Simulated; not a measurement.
**CH₅ClGeO: a reaction over two bond lengths**

How does the energy of CH5ClGeO change over two coordinates at once? A grid of runs gives the map.

Program: an electronic-structure code. Level of theory: RHF/def2-SVP. These are calculated values, not measurements.

## (1) Reference run: CH₅ClGeO, relaxed

Input file input.yaml:

```yaml
crystal:
  periodic: [false, false, false]
  atoms:
    - { symbol: Ge, position_ang: [-0.441228, -0.715627, 0.840731] }
    - { symbol: Cl, position_ang: [1.934018, 0.193486, 1.313001] }
    - { symbol: O, position_ang: [-0.467512, -0.854439, -0.89873] }
    - { symbol: C, position_ang: [0.029494, 0.492447, -1.050219] }
    - { symbol: H, position_ang: [1.017482, 0.709717, -0.104147] }
    - { symbol: H, position_ang: [-0.506988, -2.089498, 1.556273] }
    - { symbol: H, position_ang: [-1.300838, 0.441476, 1.390973] }
    - { symbol: H, position_ang: [-0.794051, 1.242408, -1.011202] }
    - { symbol: H, position_ang: [0.529724, 0.580129, -2.03678] }
basis:
  gaussian: { orbitals: def2-SVP }
hamiltonian:
  xc: hf
output:
  forces: true
relax:
  f_tol: 0.02
  max_steps: 120
  constraints:
    - { distance: [1, 4] }
    - { distance: [0, 3] }
    - { distance: [0, 1] }
    - { distance: [3, 4] }
  escape_saddle: false
```

Launch:

```console
$ dft run input.yaml --threads 1 --pin off --max-ram 2560MiB --backend cpu --events-out ev --progress --plain --runs-dir out
```

The log of the run (excerpt; [...] marks lines left out):

```text
Warning: RAYON_NUM_THREADS=1 ignored (pool sized by the plan → 1); use --threads N
[...]
Functional definition: HF
[...]
1092 factors; integrals over basis functions are off by at most 3.1e-4 eV
[...]
mean field -72108.41062752 eV, -2649.9352137253 hartree, gradient 2.5e-5 eV, S^2 0.000000; 0 other end points of the search recorded, 0 dependent functions left out
[...]
reference -72108.41062752 eV, -2649.9352137253 hartree; 34, 34 occupied and 69, 69 virtual orbitals, 1092 factors
relax step   1: F+E_penalty+E_count = -72108.41062752 eV  Δ(F+E_penalty+E_count) = +0.000e0 eV  max|allowed force component| = 1.528e0 eV/Å  Δτ_max = 0.0000 Å  (36 SCF iters, accepted)
[...]
relax step   4: F+E_penalty+E_count = -72108.51578879 eV  Δ(F+E_penalty+E_count) = -1.697e-3 eV  max|allowed force component| = 5.031e-2 eV/Å  Δτ_max = 0.0126 Å  (29 SCF iters, accepted)
[...]
relax step   5: F+E_penalty+E_count = -72108.51601712 eV  Δ(F+E_penalty+E_count) = -2.283e-4 eV  max|allowed force component| = 1.262e-2 eV/Å  Δτ_max = 0.0049 Å  (28 SCF iters, accepted)
  distance Cl 1 - H 4 held at 1.764891 Å   reaction = -2.3008e0 eV/Å
  distance Ge 0 - C 3 held at 2.292752 Å   reaction = -2.8350e0 eV/Å
  distance Ge 0 - Cl 1 held at 2.586758 Å   reaction = +2.3703e0 eV/Å
  distance C 3 - H 4 held at 1.385056 Å   reaction = +3.6996e0 eV/Å
1092 factors; integrals over basis functions are off by at most 4.0e-4 eV
mean field -72108.51601712 eV, -2649.9390867217 hartree, gradient 1.5e-5 eV, S^2 0.000000; 1 other end points of the search recorded, 0 dependent functions left out
[...]
reference -72108.51601712 eV, -2649.9390867217 hartree; 34, 34 occupied and 69, 69 virtual orbitals, 1092 factors
Total energy: -72108.51601712 eV, -2649.9390867217 hartree
Atom 0 at    -0.461481    -0.714971     0.828298 Å, force     1.569330    -0.671376     2.783580 eV/Å
Atom 1 at     1.911084     0.191172     1.319378 Å, force    -1.012007    -1.508733     1.419746 eV/Å
Atom 2 at    -0.474160    -0.808645    -0.865082 Å, force    -0.007522     0.004039     0.003779 eV/Å
Atom 3 at     0.035335     0.489265    -1.058419 Å, force     3.253570     2.084435     0.196354 eV/Å
Atom 4 at     1.022301     0.713871    -0.112994 Å, force    -3.791421     0.083455    -4.390735 eV/Å
Atom 5 at    -0.483057    -2.059137     1.533678 Å, force    -0.002745     0.003257    -0.002303 eV/Å
Atom 6 at    -1.301887     0.401747     1.407908 Å, force    -0.002529     0.002168    -0.010626 eV/Å
Atom 7 at    -0.761858     1.236734    -1.018379 Å, force     0.000856     0.002483    -0.001859 eV/Å
Atom 8 at     0.513823     0.550064    -2.034487 Å, force    -0.007531     0.000273     0.002064 eV/Å
Dipole moment:    -0.699516    -0.060208     0.116631 e Å
```

It took 16 s on 1 thread of Arm Neoverse V2, shared host; peak memory 0.22 GiB.

Step by step:

| step | energy from step 1 (eV) | largest force component (eV/Å) |
| --- | --- | --- |
| 1 | 0.0000 | 1.5281 |
| 2 | -0.0897 | 0.6861 |
| 3 | -0.1035 | 0.1376 |
| 4 | -0.1052 | 0.0503 |
| 5 | -0.1054 | 0.0126 |

Close pairs (by a distance rule), those that changed most:

| bond | before (Å) | after (Å) | change (Å) |
| --- | --- | --- | --- |
| Ge1–O3 | 1.745 | 1.696 | -0.049 |
| O3–C4 | 1.444 | 1.408 | -0.036 |
| Ge1–H6 | 1.550 | 1.518 | -0.032 |
| Ge1–H7 | 1.543 | 1.513 | -0.030 |
| C4–H8 | 1.115 | 1.094 | -0.021 |
| C4–H9 | 1.110 | 1.089 | -0.021 |
| Ge1–C4 | 2.293 | 2.293 | +0.000 |
| Ge1–Cl2 | 2.587 | 2.587 | +0.000 |

## (2) Plan of the scan

The axes are (1) distance Ge1–C4 (bond that forms): 10 values from 1.764 to 2.964 Å; (2) distance Ge1–Cl2 (bond that breaks): 10 values from 1.998 to 3.198 Å.

Relaxed at each point: all other coordinates. Energies count from a guessed transition structure relaxed with its forming and breaking bonds held. Points are written as (first, second).

Below, 3 of the grid's runs; all are launched alike.

## (3) Grid point (2.800 Å, 2.181 Å)

Input file input.yaml:

```yaml
crystal:
  periodic: [false, false, false]
  atoms:
    - { symbol: Ge, position_ang: [-0.272801, -0.766297, 1.127916] }
    - { symbol: Cl, position_ang: [1.657199, -0.125286, 1.91593] }
    - { symbol: O, position_ang: [-0.119288, -0.573362, -0.584669] }
    - { symbol: C, position_ang: [0.097637, 0.601, -1.287301] }
    - { symbol: H, position_ang: [1.058506, 0.988757, -0.906926] }
    - { symbol: H, position_ang: [-0.555668, -2.209451, 1.504742] }
    - { symbol: H, position_ang: [-1.273094, 0.311143, 1.532025] }
    - { symbol: H, position_ang: [-0.679998, 1.285377, -0.931016] }
    - { symbol: H, position_ang: [0.087609, 0.488214, -2.3708] }
basis:
  gaussian: { orbitals: def2-SVP }
hamiltonian:
  xc: hf
output:
  forces: true
relax:
  f_tol: 0.02
  max_steps: 50
  escape_saddle: false
  constraints: [{ distance: [0, 3] }, { distance: [0, 1] }]
scf:
  lower_state_search: "off"
```

Launch:

```console
$ dft run input.yaml --threads 1 --pin off --max-ram 2560MiB --backend cpu --events-out ev --progress --plain --runs-dir out
```

The log of the run (excerpt; [...] marks lines left out):

```text
Warning: RAYON_NUM_THREADS=1 ignored (pool sized by the plan → 1); use --threads N
[...]
[... 1 set-up line as earlier in the session ...]
[...]
1089 factors; integrals over basis functions are off by at most 3.3e-4 eV
[...]
mean field -72111.65858645 eV, -2650.0545740142 hartree, gradient 8.9e-6 eV, S^2 0.000000; 0 other end points of the search recorded, 0 dependent functions left out
[...]
reference -72111.65858645 eV, -2650.0545740142 hartree; 34, 34 occupied and 69, 69 virtual orbitals, 1089 factors
relax step   1: F+E_penalty+E_count = -72111.65858645 eV  Δ(F+E_penalty+E_count) = +0.000e0 eV  max|allowed force component| = 1.810e0 eV/Å  Δτ_max = 0.0000 Å  (20 SCF iters, accepted)
[...]
relax step   5: F+E_penalty+E_count = -72111.89758525 eV  Δ(F+E_penalty+E_count) = -1.144e-4 eV  max|allowed force component| = 2.026e-2 eV/Å  Δτ_max = 0.0040 Å  (14 SCF iters, accepted)
[...]
Atom 0 at    -0.271792    -0.733253     1.143529 Å, force     0.155888     0.028721     0.102785 eV/Å
Atom 1 at     1.639355    -0.163441     2.026476 Å, force    -0.158665    -0.043649    -0.078624 eV/Å
Atom 2 at    -0.152415    -0.565761    -0.586960 Å, force    -0.003203     0.003955    -0.000730 eV/Å
Atom 3 at     0.102521     0.619089    -1.279498 Å, force     0.002493     0.008112    -0.024752 eV/Å
Atom 4 at     1.086436     1.023845    -1.032779 Å, force     0.006176     0.003053     0.000648 eV/Å
Atom 5 at    -0.518805    -2.200959     1.435395 Å, force    -0.000763    -0.002421     0.000032 eV/Å
Atom 6 at    -1.310344     0.231321     1.706169 Å, force    -0.004704     0.000844     0.004193 eV/Å
Atom 7 at    -0.650368     1.384068    -1.065769 Å, force     0.000239     0.001628     0.002698 eV/Å
Atom 8 at     0.075513     0.405185    -2.346662 Å, force     0.002539    -0.000243    -0.006249 eV/Å
Dipole moment:    -0.368135     0.119595    -0.079841 e Å
Checks for a lower state left out: stability, starts, cluster_reference, orbital_swaps, neighbouring_geometries, increment
```

It took 14 s on 1 thread of Arm Neoverse V2, shared host; peak memory 0.21 GiB.

Energy on the map's scale: −326 kJ/mol.

## (4) Grid point (1.764 Å, 2.874 Å)

Input file input.yaml:

```yaml
crystal:
  periodic: [false, false, false]
  atoms:
    - { symbol: Ge, position_ang: [-0.480718, -0.512302, 0.595886] }
    - { symbol: Cl, position_ang: [1.909272, 0.598965, 1.741707] }
    - { symbol: O, position_ang: [-1.073303, -0.623945, -1.042691] }
    - { symbol: C, position_ang: [-0.035853, 0.283758, -0.914108] }
    - { symbol: H, position_ang: [0.858064, 0.113446, -0.256028] }
    - { symbol: H, position_ang: [-0.021929, -1.873105, 1.039549] }
    - { symbol: H, position_ang: [-1.360304, 0.374854, 1.431483] }
    - { symbol: H, position_ang: [-0.359257, 1.317544, -0.770056] }
    - { symbol: H, position_ang: [0.564135, 0.320888, -1.82584] }
basis:
  gaussian: { orbitals: def2-SVP }
hamiltonian:
  xc: hf
output:
  forces: true
relax:
  f_tol: 0.02
  max_steps: 50
  escape_saddle: false
  constraints: [{ distance: [0, 3] }, { distance: [0, 1] }]
scf:
  lower_state_search: "off"
```

Launch:

```console
$ dft run input.yaml --threads 1 --pin off --max-ram 2560MiB --backend cpu --events-out ev --progress --plain --runs-dir out
```

The log of the run (excerpt; [...] marks lines left out):

```text
Warning: RAYON_NUM_THREADS=1 ignored (pool sized by the plan → 1); use --threads N
[...]
[... 1 set-up line as earlier in the session ...]
[...]
1087 factors; integrals over basis functions are off by at most 2.8e-4 eV
[...]
mean field -72106.43944328 eV, -2649.8627740405 hartree, gradient 1.7e-6 eV, S^2 0.000000; 0 other end points of the search recorded, 0 dependent functions left out
[...]
reference -72106.43944328 eV, -2649.8627740405 hartree; 34, 34 occupied and 69, 69 virtual orbitals, 1087 factors
relax step   1: F+E_penalty+E_count = -72106.43944328 eV  Δ(F+E_penalty+E_count) = +0.000e0 eV  max|allowed force component| = 7.565e-1 eV/Å  Δτ_max = 0.0000 Å  (24 SCF iters, accepted)
[...]
relax step   4: F+E_penalty+E_count = -72106.47257973 eV  Δ(F+E_penalty+E_count) = -2.663e-4 eV  max|allowed force component| = 1.040e-1 eV/Å  Δτ_max = 0.0122 Å  (28 SCF iters, accepted)
[...]
Atom 0 at    -0.507690    -0.494585     0.602961 Å, force    -1.330801    -3.257948     8.476197 eV/Å
Atom 1 at     1.856770     0.720538     1.695058 Å, force    -1.247912    -0.641281    -0.578841 eV/Å
Atom 2 at    -1.081205    -0.611516    -1.051308 Å, force     0.010880     0.007951     0.018173 eV/Å
Atom 3 at    -0.013768     0.254092    -0.915993 Å, force     2.573491     3.888247    -7.914164 eV/Å
Atom 4 at     0.913451    -0.085542    -0.356720 Å, force    -0.003693     0.004356    -0.001762 eV/Å
Atom 5 at    -0.026303    -1.851610     1.041198 Å, force    -0.003776     0.005453    -0.001562 eV/Å
Atom 6 at    -1.413181     0.386970     1.418631 Å, force     0.003173    -0.004991    -0.004386 eV/Å
Atom 7 at    -0.270784     1.268858    -0.590369 Å, force     0.001790    -0.005751    -0.001064 eV/Å
Atom 8 at     0.542818     0.412898    -1.843555 Å, force    -0.003150     0.003965     0.007409 eV/Å
Dipole moment:    -0.811038    -0.272332    -0.686141 e Å
Checks for a lower state left out: stability, starts, cluster_reference, orbital_swaps, neighbouring_geometries, increment
```

Run time: 27 s. Hardware: 1 thread of Arm Neoverse V2, shared host; peak memory 0.22 GiB.

Relaxation path:

| step | energy from step 1 (eV) | largest force component (eV/Å) |
| --- | --- | --- |
| 1 | 0.0000 | 0.7565 |
| 2 | -0.0265 | 0.3242 |
| 3 | -0.0329 | 0.1250 |
| 4 | -0.0331 | 0.1040 |
| 5 | -0.0334 | 0.0242 |
| 6 | -0.0337 | 0.0168 |
| 7 | -0.0340 | 0.0413 |
| 8 | -0.0343 | 0.0659 |
| 9 | -0.0346 | 0.0487 |
| 10 | -0.0347 | 0.0196 |
| 11 | -0.0348 | 0.0172 |
| 12 | -0.0348 | 0.0182 |

Close pairs (by a distance rule), those that changed most:

| bond | before (Å) | after (Å) | change (Å) |
| --- | --- | --- | --- |
| Ge1–H5 | 1.706 | 1.763 | +0.057 |
| C4–H5 | 1.123 | 1.135 | +0.012 |
| Ge1–O3 | 1.746 | 1.755 | +0.009 |
| C4–H8 | 1.093 | 1.096 | +0.004 |
| O3–C4 | 1.384 | 1.381 | -0.004 |
| Ge1–H6 | 1.503 | 1.505 | +0.002 |
| C4–H9 | 1.092 | 1.093 | +0.001 |
| Ge1–H7 | 1.503 | 1.504 | +0.001 |

On the map this point reads 197 kJ/mol.

[end of part 1 of 2]
